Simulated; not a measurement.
**Nudged elastic band run: Si$_{8}$O$_{17}$**

Input file:

```yaml
crystal:
  lattice:
    - [5.889068, 0.0, 0.0]
    - [0.0, 5.3272, 0.0]
    - [0.0, 0.0, 15.7566]
  atoms:
    - { symbol: Si, position: [0.0, 0.0, 0.0634655] }
    - { symbol: Si, position: [0.5, 0.25, 0.0634655] }
    - { symbol: O, position: [7.715e-05, 0.00163587, 0.17325014] }
    - { symbol: O, position: [0.1923, 0.25, 0.0634655] }
    - { symbol: O, position: [0.49999566, 0.00154836, 0.13323217] }
    - { symbol: O, position: [0.8077, 0.25, 0.0634655] }
    - { symbol: Si, position: [0.50001749, -0.00273341, 0.25488315] }
    - { symbol: Si, position: [7.638e-05, 0.24993978, 0.25995504] }
    - { symbol: O, position: [0.49973712, -0.02761868, 0.37027396], spin: 0.18 }
    - { symbol: O, position: [0.6888004, 0.24995486, 0.25426007] }
    - { symbol: O, position: [7.441e-05, -0.00264308, 0.32205598] }
    - { symbol: O, position: [0.31125875, 0.24993937, 0.2541673] }
    - { symbol: Si, position: [0.0, 0.5, 0.0634655] }
    - { symbol: Si, position: [0.5, 0.75, 0.0634655] }
    - { symbol: O, position: [1.953e-05, 0.49838153, 0.17325094] }
    - { symbol: O, position: [0.1923, 0.75, 0.0634655] }
    - { symbol: O, position: [0.5000325, 0.49843939, 0.13324665] }
    - { symbol: O, position: [0.8077, 0.75, 0.0634655] }
    - { symbol: Si, position: [0.50004773, 0.50263765, 0.25483902] }
    - { symbol: Si, position: [2.263e-05, 0.7499502, 0.25723367] }
    - { symbol: O, position: [0.50026768, 0.52728322, 0.37022571], spin: 0.18 }
    - { symbol: O, position: [0.69184851, 0.75001903, 0.24720517] }
    - { symbol: O, position: [9.045e-05, 0.50253742, 0.32204703] }
    - { symbol: O, position: [0.30825855, 0.74992551, 0.24722298] }
    - { symbol: O, position: [0.49858794, 0.74979203, 0.41222846], spin: 0.27 }
magnetization:
  spin_polarized: true
basis:
  ecutwfc: 420.0
kpoints:
  mp_grid: { grid: [2, 2, 1] }
hamiltonian:
  xc: pbesol
  pseudopotentials: { kind: paw, paw: { folder: soft_1 } }
scf:
  occupations: { method: gaussian, width: 0.05 }
  lower_state_search: "off"
neb:
  images: 5
  f_tol: 0.05
  initial_path: idpp
  max_iterations: 32
  optimiser: lbfgs
  constraints: [{ sites: [0, 1, 3, 5, 12, 13, 15, 17] }]
  final_atoms:
    - { symbol: Si, position: [0.0, 0.0, 0.0634655] }
    - { symbol: Si, position: [0.5, 0.25, 0.0634655] }
    - { symbol: O, position: [1.953e-05, -0.00161847, 0.17325094] }
    - { symbol: O, position: [0.1923, 0.25, 0.0634655] }
    - { symbol: O, position: [0.5000325, -0.00156061, 0.13324665] }
    - { symbol: O, position: [0.8077, 0.25, 0.0634655] }
    - { symbol: Si, position: [0.50004773, 0.00263765, 0.25483902] }
    - { symbol: Si, position: [2.263e-05, 0.2499502, 0.25723367] }
    - { symbol: O, position: [0.50026768, 0.02728322, 0.37022571] }
    - { symbol: O, position: [0.69184851, 0.25001903, 0.24720517] }
    - { symbol: O, position: [9.045e-05, 0.00253742, 0.32204703] }
    - { symbol: O, position: [0.30825855, 0.24992551, 0.24722298] }
    - { symbol: Si, position: [0.0, 0.5, 0.0634655] }
    - { symbol: Si, position: [0.5, 0.75, 0.0634655] }
    - { symbol: O, position: [7.715e-05, 0.50163587, 0.17325014] }
    - { symbol: O, position: [0.1923, 0.75, 0.0634655] }
    - { symbol: O, position: [0.49999566, 0.50154836, 0.13323217] }
    - { symbol: O, position: [0.8077, 0.75, 0.0634655] }
    - { symbol: Si, position: [0.50001749, 0.49726659, 0.25488315] }
    - { symbol: Si, position: [7.638e-05, 0.74993978, 0.25995504] }
    - { symbol: O, position: [0.49973712, 0.47238132, 0.37027396] }
    - { symbol: O, position: [0.6888004, 0.74995486, 0.25426007] }
    - { symbol: O, position: [7.441e-05, 0.49735692, 0.32205598] }
    - { symbol: O, position: [0.31125875, 0.74993937, 0.2541673] }
    - { symbol: O, position: [0.49858794, 1.24979203, 0.41222846] }
  order_check: true
```

Command:

```bash
$ dft run input.yaml --threads 2 --pin off --max-ram 5120MiB --backend cpu --events-out ev --progress --plain --runs-dir out
```

Output, in part (warnings, iteration lines):

```
NEB end point (image 0): max|allowed force component| = 1.374e-2 eV/Å (the criterion of neb.relax_end_points is 1.000e-2)
NEB end point (image 6): max|allowed force component| = 1.374e-2 eV/Å (the criterion of neb.relax_end_points is 1.000e-2)
NEB iter   1: max|band force component| = 7.498e0 eV/Å  barrier→ = 2.7653 eV  barrier← = 2.7653 eV  Δτ_max = 0.1071 Å  (183 SCF iters)
NEB iter   2: max|band force component| = 3.334e0 eV/Å  barrier→ = 2.0615 eV  barrier← = 2.0615 eV  Δτ_max = 0.0308 Å  (75 SCF iters)
NEB iter   3: max|band force component| = 2.131e0 eV/Å  barrier→ = 1.8879 eV  barrier← = 1.8879 eV  Δτ_max = 0.1326 Å  (88 SCF iters)
NEB iter   4: max|band force component| = 4.027e0 eV/Å  barrier→ = 1.9313 eV  barrier← = 1.9313 eV  Δτ_max = 0.0575 Å  (162 SCF iters)
NEB iter   5: max|band force component| = 3.279e0 eV/Å  barrier→ = 1.7520 eV  barrier← = 1.7520 eV  Δτ_max = 0.0273 Å  (110 SCF iters)
NEB iter   6: max|band force component| = 6.781e-1 eV/Å  barrier→ = 1.6735 eV  barrier← = 1.6735 eV  Δτ_max = 0.0098 Å  (89 SCF iters)
NEB iter   7: max|band force component| = 1.069e0 eV/Å  barrier→ = 1.6671 eV  barrier← = 1.6671 eV  Δτ_max = 0.0153 Å  (71 SCF iters)
NEB iter   8: max|band force component| = 1.151e0 eV/Å  barrier→ = 1.6573 eV  barrier← = 1.6573 eV  Δτ_max = 0.0165 Å  (70 SCF iters)
[... lines left out ...]
Error: NEB band did not converge after 32 iterations: max|band force component| = 6.03e-1 eV/Å (threshold 5.0e-2); raise `neb.max_iterations` in a new run, which can start from the last band evaluated (`neb.initial_path`, with `crystal.atoms` and `neb.final_atoms` set to its first and last images), …
```

The run ended unconverged. The band didn't meet its force threshold, so its energies are provisional: the largest band force was still 0.60 eV/Å, and over the last iterations the top stayed at 1.51 eV. Limits of this set-up: coarse k mesh, thin slab, slab without dipole correction, PAW files made for another functional.

Final band:

```csv
image,path coordinate (Å),energy (eV)
0,0.00,0.00
1,0.63,0.55
2,1.24,1.29
3,1.83,1.50
4,2.43,1.29
5,3.03,0.56
6,3.66,0.00
```

The run took 42 min on 2 threads of Arm Neoverse V2, on a shared host, peak memory 2.1 GiB.
